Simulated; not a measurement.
# NaRh: what a guessed cell relaxes into, part 2 of 2

Where does this trial cell of NaRh go when cell and atoms are let free?

DFT PBE, scalar-relativistic, plane waves, PAW.

## 4. Coarse relaxation, continued

The end of the coarse run is made exact in the group found at a tolerance of 0.06 Å and reduced to its primitive cell.

input.yaml reads:

```yaml
crystal:
  lattice:
    - [2.760422469, 0.0, 0.0]
    - [-1.3802112345, 2.3905959834, 0.0]
    - [0.0, 0.0, 5.0079191567]
  atoms:
    - { symbol: Na, position: [0.0, 0.0, 0.0] }
    - { symbol: Rh, position: [0.3333333333, 0.6666666667, 0.5] }
basis:
  ecutwfc: 420
kpoints:
  mp_grid: { grid: [9, 9, 4] }
hamiltonian:
  xc: pbe
scf:
  occupations: { method: gaussian, width: 0.1 }
  lower_state_search: "off"
output:
  forces: true
  stress: true
  eigenvalues: true
relax:
  adjacent_minimum: "off"
  f_tol: 0.04
  max_steps: 70
  cell: { stress_tol: 0.4 }
```

Command:

```console
$ dft run input.yaml --threads 1 --pin off --max-ram 2048MiB --backend cpu --events-out ev --progress --plain --runs-dir out
```

Standard output, shortened:

```text
[...]
relax step   2: F+E_penalty+E_count = -7888.71061410 eV  Δ(F+E_penalty+E_count) = -8.654e-9 eV  max|allowed force component| = 1.272e-17 eV/Å  Δτ_max = 0.0000 Å  P = +0.096 GPa  Ω = 33.048 Å³  stress off target by 9.88e-2 GPa  SCF on the basis re-selected at this cell (its energy is not [...]
SCF converged after 7 iterations
Free energy (F): -7888.710614 eV
[...]
E sigma→0 (E₀):  -7888.705683 eV
Entropy (-TS):   -0.009862 eV (-4.931 meV/atom)
Fermi energy:    11.748172 eV
[...]
--- Forces (eV/Å), atoms counted from 1 ---
  atom   1  Na    -0.00000000    -0.00000000    -0.00000000
  atom   2  Rh    -0.00000000     0.00000000     0.00000000
[...]
--- Stress (GPa, compression-positive) ---
        0.098802       0.000000      -0.000000
        0.000000       0.098802      -0.000000
       -0.000000      -0.000000       0.090161
  P = ⅓ Tr σ = 0.0959 GPa (0.959 kbar)
--- Band table (eV; the first three rows and the last of 36) ---
  k-point 0: bands = ["-66.0689", "-40.6493", "-33.8655", "-33.8655", "-33.6704", "-12.4698", "-12.4159", "-12.4159", "6.1563", "8.4052", "9.9316", "9.9316", "11.9271", "11.9271", "12.5622", "15.8605", "28.5629"]
[...]
--- Relaxed structure (1 steps of the walk, 1 accepted, 1 SCFs on fresh bases) ---
  F+E_penalty+E_count = -7888.71061410 eV   max|allowed force component| = 1.272e-17 eV/Å   (the final SCF, on the basis selected at the relaxed cell)
  cell:  # Å, volume = 33.0475 Å³
    - [2.7604224690396277, 0.0, 0.0]
    - [-1.3802112345198139, 2.390595983365681, 0.0]
    - [0.0, 0.0, 5.0079191567]
  atoms:
    - { symbol: Na, position: [1.5407439555097887e-33, -2.775557561562891e-17, 0.0] }
    - { symbol: Rh, position: [0.33333333333333326, 0.6666666666666665, 0.5] }
```

Wall time 4.1 s (1 thread of Intel Xeon Platinum 8375C at 2.90GHz (Ice Lake), shared host); peak memory 0.36 GiB.

## 5. Final relaxation

The end of the coarse run is made exact in the group found at a tolerance of 0.06 Å and reduced to its primitive cell.

input.yaml, as its differences from that of step 4:

```diff
@@ -11,3 +11,3 @@
 kpoints:
-  mp_grid: { grid: [9, 9, 4] }
+  mp_grid: { grid: [24, 24, 12] }
 hamiltonian:
@@ -16,3 +16,2 @@
   occupations: { method: gaussian, width: 0.1 }
-  lower_state_search: "off"
 output:
@@ -23,4 +22,4 @@
   adjacent_minimum: "off"
-  f_tol: 0.04
-  max_steps: 70
-  cell: { stress_tol: 0.4 }
+  f_tol: 0.01
+  max_steps: 80
+  cell: { stress_tol: 0.05 }
```

Command:

```console
$ dft run input.yaml --threads 1 --pin off --max-ram 2048MiB --backend cpu --events-out ev --progress --plain --runs-dir out
```

Standard output, shortened:

```text
Warning: RAYON_NUM_THREADS=1 ignored (pool sized by the plan → 1); use --threads N
[...]
[... 4 set-up lines as earlier in the session ...]
[...]
Crystal: 2 atoms, lattice volume = 33.048 Å³
Basis set: ecut = 420 eV, 659 PW (Γ), exchange–correlation on 40×40×72 points (8 copies of the dense FFT grid, shifted against one another)
Bands: 17, of which v1, the nominal top of the filled ones, is band 13 counted from 1 (12 counted from 0)
[... 1 set-up line as earlier in the session ...]
Space group: P-6m2 (ITA 187), of the structure as read, at distance tolerance 3.2e-5 Å
k-points: 427 of 6912 (time reversal used)
[...]
       -0.001173       0.000000      -0.000000
        0.000000      -0.001173      -0.000000
       -0.000000      -0.000000       0.000134
  P = ⅓ Tr σ = -0.0007 GPa (-0.007 kbar)
--- Band table (eV; the first three rows and the last of 427) ---
  k-point 0: bands = ["-66.0641", "-40.7052", "-33.8299", "-33.8299", "-33.7394", "-12.5266", "-12.4734", "-12.4734", "6.1394", "8.3703", "9.9717", "9.9717", "11.8875", "11.8875", "12.5050", "15.7968", "28.5446"]
[...]
--- Relaxed structure (3 steps of the walk, 3 accepted, 1 SCFs on fresh bases) ---
  F+E_penalty+E_count = -7888.70456132 eV   max|allowed force component| = 2.197e-17 eV/Å   (the final SCF, on the basis selected at the relaxed cell)
  cell:  # Å, volume = 33.1444 Å³
    - [2.763428709646982, 0.0, 1.3253370640757124e-33]
    - [-1.381714354823491, 2.393199464101538, 8.13559883789787e-20]
    - [2.404407639305451e-33, 1.7042788306778103e-19, 5.01167574518341]
  atoms:
    - { symbol: Na, position: [-9.512360887241124e-54, -2.7755575615628914e-17, 2.676014150860487e-34] }
    - { symbol: Rh, position: [0.3333333333333334, 0.6666666666666669, 0.5] }
```

Run time: 72 s. Hardware: 1 thread of Intel Xeon Platinum 8375C at 2.90GHz (Ice Lake), shared host; peak memory 0.6 GiB.

Step by step:

| step | E - E(step 1) (eV/cell) | largest force component (eV/Å) | pressure (GPa) | volume (Å³) |
| --- | --- | --- | --- | --- |
| 1 | 0.0000 | 0.0000 | 0.25 | 33.05 |
| 2 | 0.0000 | 0.0000 | -0.06 | 33.17 |
| 3 | -0.0001 | 0.0000 | 0.00 | 33.14 |
| 4 | -0.0001 | 0.0000 | 0.00 | 33.14 |

Step 1 is the start. Step 4 repeats the geometry before it on a plane-wave basis chosen anew for that cell, so its energy need not be comparable with the rows above.

|  | before | after | change |
| --- | --- | --- | --- |
| a (Å) | 2.760 | 2.763 | +0.1 % |
| b (Å) | 2.760 | 2.763 | +0.1 % |
| c (Å) | 5.008 | 5.012 | +0.1 % |
| volume (Å³/atom) | 16.52 | 16.57 | +0.3 % |
| shortest distance (Å) | 2.760 | 2.763 | +0.1 % |
| space group (0.01 Å) | P-6m2 | P-6m2 | same |

Forces and stress were held to the start's 12 operations: a distortion of lower symmetry was not tested.

## 6. Changing settings: mp_grid.shift [0.5, 0.5, 0.5], eigensolver.kind davidson

input.yaml reads:

```yaml
crystal:
  lattice:
    - [2.7634287096, 0.0, 0.0]
    - [-1.3817143548, 2.3931994641, 0.0]
    - [0.0, 0.0, 5.0116757452]
  atoms:
    - { symbol: Na, position: [0.0, 0.0, 0.0] }
    - { symbol: Rh, position: [0.3333333333, 0.6666666667, 0.5] }
basis:
  ecutwfc: 420
kpoints:
  mp_grid: { grid: [24, 24, 12], shift: [0.5, 0.5, 0.5] }
hamiltonian:
  xc: pbe
scf:
  occupations: { method: gaussian, width: 0.1 }
  eigensolver: { kind: davidson }
output:
  forces: true
  eigenvalues: true
  stress: true
```

Command:

```console
$ dft run input.yaml --threads 1 --pin off --max-ram 2048MiB --backend cpu --events-out ev --progress --plain --runs-dir out
```

Standard output, shortened:

```text
Warning: crystal.symmetry: narrowed to the stabiliser of the k-point mesh — unitary ops 12 → 4; excluded 8 operations that carry a point of the 24×24×12 mesh (shift [0.5, 0.5, 0.5]) off the mesh (the run samples exactly the mesh kpoints.mp_grid names, as under crystal.symmetry.detect: [...]
Warning: RAYON_NUM_THREADS=1 ignored (pool sized by the plan → 1); use --threads N
[...]
[... 4 set-up lines as earlier in the session ...]
[...]
Crystal: 2 atoms, lattice volume = 33.144 Å³
Basis set: ecut = 420 eV, 659 PW (Γ), exchange–correlation on 40×40×72 points (8 copies of the dense FFT grid, shifted against one another)
Bands: 17, of which v1, the nominal top of the filled ones, is band 13 counted from 1 (12 counted from 0)
Symmetry: 4 space group operations
k-points: 936 of 6912 (time reversal used)
[...]
SCF iter   1: F=—  HF=-7888.712092 eV  |F-HF|=—  |Δ(HF+E_count)|=         —  Δρ=9.00e-3  dr2=3.49e-2  ethr=1.77e-3  ⟨swp⟩=6.9  Hψ=63989  notcnv=0
[...]
SCF iter   6: F=-7888.704985 eV  HF=-7888.704985 eV  |F-HF|=6.96e-9  |Δ(HF+E_count)|=   1.96e-7  Δρ=1.04e-5  dr2=2.25e-8  ethr=2.41e-9  ⟨swp⟩=3.0  Hψ=33092  notcnv=0  defer=1
[...]
SCF converged after 6 iterations
Free energy (F): -7888.704985 eV
[...]
E sigma→0 (E₀):  -7888.700195 eV
Entropy (-TS):   -0.009580 eV (-4.790 meV/atom)
Fermi energy:    11.679484 eV
[...]
--- Forces (eV/Å), atoms counted from 1 ---
  atom   1  Na    -0.00038763     0.00022380     0.00000000
  atom   2  Rh     0.00038765    -0.00022381    -0.00000000
[...]
--- Stress (GPa, compression-positive) ---
        0.092137      -0.209136      -0.000000
       -0.209136      -0.149353      -0.000000
       -0.000000      -0.000000      -0.043088
  P = ⅓ Tr σ = -0.0334 GPa (-0.334 kbar)
--- Band table (eV; the first three rows and the last of 936) ---
  k-point 0: bands = ["-66.0718", "-40.7013", "-33.8500", "-33.8497", "-33.7296", "-12.5226", "-12.4761", "-12.4715", "6.1883", "8.3999", "9.9297", "9.9861", "11.6731", "11.8780", "12.6683", "15.9034", "28.5123"]
[...]
```

Wall time 45 s (1 thread of Intel Xeon Platinum 8375C at 2.90GHz (Ice Lake), shared host); peak memory 0.6 GiB.

| run | ending | energy change | pressure (GPa) | gap (eV) | force (eV/Å) | cycles | time |
| --- | --- | --- | --- | --- | --- | --- | --- |
| step 5 | converged | 0 | 0.0 | 0.00 | 0.00 | - | 72 s |
| variant | converged | -0.2 meV/atom | 0.0 | 0.00 | 0.00 | 6 | 45 s |

Changing the k-point mesh and solver hardly moves the energy: -0.2 meV/atom.

## 7. Summary of results

This closing draws on all 2 parts. Changes of volume or cell count from the first structure of part 1.

| quantity | value |
| --- | --- |
| symmetry at the end (tolerance 0.05 Å) | space group P-6m2 (No. 187) |
| conventional cell | a = 2.763 Å, b = 2.763 Å, c = 5.012 Å, α = 90.00°, β = 90.00°, γ = 120.00° |
| volume | 16.57 Å³/atom |
| energy over the elements | +0.30 eV/atom |
| gap on the mesh | none (metal) |

The space group P-6m2 (No. 187) is kept, and the volume per atom shrinks by 35.7 % from the first guess. With a positive formation energy it can't be a ground state. No finished test with a distortion of lower symmetry is shown, so the end may be a saddle point.
